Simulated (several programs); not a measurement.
# CdS (honeycomb monolayer) from semi-empirical methods to plane-wave DFT

CdS as a honeycomb monolayer, relaxed with r2SCAN in the unnamed code, was computed with several methods. In-plane lattice: a = 4.223 Å, b = 4.223 Å, γ = 120.0°; thickness between the outer nuclei 0.00 Å. Cd is surrounded by 3 S at 2.44 Å; S is surrounded by 3 Cd at 2.44 Å. No spin polarisation and no zero-point or thermal motion; the cell was built from a prototype and may be hypothetical.

```yaml
crystal:
  lattice:
    - [4.22291, 0.00000, 0.00000]
    - [-2.11145, 3.65714, 0.00000]
    - [0.00000, 0.00000, 24.60000]
  atoms:
    - { symbol: Cd, position: [0.33333, 0.66667, 0.33330] }
    - { symbol: S, position: [0.66667, 0.33333, 0.33337] }
```
Two periodic directions, a and b.

Gaps and times are for a single point on this cell. Times are rough, from shared hosts (AMD EPYC 7R13 Processor; Arm Neoverse V2; NVIDIA H100 80GB HBM3). A dagger marks a closed or tiny gap in a crystal that DFT finds insulating: a failure of the method or a wrong SCF state. PM6 (MOPAC), PM7 (MOPAC), GFN1-xTB (tblite), GFN2-xTB (tblite) treat a cluster of cells at its zone centre, which samples few k points: where these miss a band edge, the gap comes out too large for that reason alone. Gaps from k meshes are read at a limited set of points (mesh, symmetry points, PBE's band edges), so each method's own least gap may be somewhat smaller. Force fields have no electrons; where one was fitted to this phase, its volume and modulus reflect the fit. xTB and the PM methods were fitted mostly to molecules, and can miss a solid's gap by electronvolts. Minimal bases can be far off for gaps. Times of the plane-wave ladder aren't listed, since it ran on unlike processors and cards. GLLB-SC's gap includes the derivative discontinuity. d marks a direct gap, i an indirect one (no mark: not told apart), a dash a value that wasn't computed or didn't pass its checks.

| method | kind | gap (eV) | atoms computed | processor time |
| --- | --- | --- | --- | --- |
| CdTeZnSeHgS0.sw (LAMMPS) | force field | – | 2 | – |
| PM7 (MOPAC) | semi-empirical | 6.27 | cluster | – |
| GFN1-xTB (tblite) | tight binding | 0.00† | cluster | – |
| GFN2-xTB (tblite) | tight binding | 0.84 | cluster | – |
| PM6 (MOPAC) | semi-empirical | 3.15 | cluster | – |
| light PBE (260 eV and a coarse mesh) | light plane-wave | 1.70 d | 2 | 3.4 s |
| PBE/single zeta (GPAW) | small basis | 1.73 i | 2 | – |
| LDA | semilocal | 1.47 d | 2 | – |
| PBE | semilocal | 1.68 d | 2 | – |
| PBE+SOC | semilocal | 1.67 d | 2 | – |
| GLLB-SC (GPAW) | model potential | 3.11 | 2 | – |
| r2SCAN | semilocal | 2.15 d | 2 | – |
| HSE06 | hybrid | 2.73 d | 2 | – |
| PBE0 | hybrid | 3.41 d | 2 | – |
| r2SCANh | hybrid | 2.76 d | 2 | – |
| LC-ωPBE | hybrid | 7.72 d | 2 | – |
| HSE06+SOC | hybrid | 2.71 d | 2 | – |

Against HSE06 (2.73 eV) and with closed or daggered gaps left aside, the nearest gap at the points sampled is that of HSE06+SOC (-0.02 eV) and the farthest that of LC-ωPBE (+4.99 eV). HSE06 is only a yardstick of convenience, and nearness to it can be luck.

Only the rows marked +SOC include spin-orbit coupling.
